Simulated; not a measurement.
# CH5BrSi2: the cost of one run

Program: the Python package of the program. Level of theory: B3LYP/def2-SVPD. These are calculated values, not measurements.

### Step 1. The structure

Bond lengths: Br1–Si2 2.149 Å, Si2–C3 1.792 Å, Si2–Si4 2.296 Å, C3–Si4 1.817 Å, Si2–H5 1.497 Å, C3–H6 1.110 Å, C3–H7 1.097 Å, Si4–H8 1.461 Å, Si4–H9 1.527 Å. Angles (14 of 18 angles, heavy atoms first): Br1–Si2–C3 109.5°, Br1–Si2–Si4 117.3°, C3–Si2–Si4 51.0°, Si2–C3–Si4 79.0°, Si2–Si4–C3 50.0°, Br1–Si2–H5 120.2°, C3–Si2–H5 111.4°, Si4–Si2–H5 122.2°, Si2–C3–H6 117.3°, Si2–C3–H7 120.1°, Si4–C3–H6 113.5°, Si4–C3–H7 115.8°, Si2–Si4–H8 119.8°, Si2–Si4–H9 116.3°.

ch5brsi2.xyz, read by the script:

```xyz
9

Br   -2.71310    0.44890    0.75580
Si   -1.02040    0.40200   -0.56760
C     0.48770    0.56670    0.38560
Si    0.60180   -1.16690   -0.14510
H    -0.99340    1.26810   -1.78810
H     1.28720    1.21210   -0.03400
H     0.43800    0.73220    1.46850
H     1.64230   -1.42020   -1.13940
H     0.35840   -2.08900    1.04720
```

### Step 2. The code

The input, ip.py:

```python
'''Vertical ionisation energy and electron affinity of CH5BrSi2.'''

from dataclasses import dataclass

import dft


@dataclass(frozen=True)
class Options:
    basis_set: str = 'def2-SVPD'
    functional: str = 'b3lyp'


settings = Options()


def total_energy(molecule, charge=0, unpaired=0):
    calc = molecule.calculation().basis(gaussian=settings.basis_set).functional(settings.functional)
    if charge:
        calc = calc.charge(charge)
    if unpaired:
        calc = calc.spin('collinear', total=unpaired)
    report = calc.run().report
    if report['published_state_doubts']:
        print('  doubts:', report['published_state_doubts'])
    return report['free_energy_ev']

geometry = dft.Crystal.molecule_from_extxyz('ch5brsi2.xyz')

# delta-SCF style differences, no relaxation
parent = total_energy(geometry, 0, 0)
cation = total_energy(geometry, 1, 1)
print(f'E(N)   = {parent:.5f} eV')
print(f'E(N-1) = {cation:.5f} eV  (1 unpaired)')
print(f'vertical ionisation energy {cation - parent:.3f} eV')
anion = total_energy(geometry, -1, 1)
print(f'E(N+1) = {anion:.5f} eV  (1 unpaired)')
print(f'vertical electron affinity {parent - anion:.3f} eV' + ('' if anion < parent else ' (unbound in this basis)'))
print(f'fundamental gap IP - EA = {cation + anion - 2 * parent:.3f} eV')
```

### Step 3. Launch

On the command line:

```bash
$ python ip.py
```

**Question.** How long does this script take on 1 thread of Arm Neoverse V2, shared host, and how much memory does it need?

About 67 s, with a peak of 0.62 GiB.
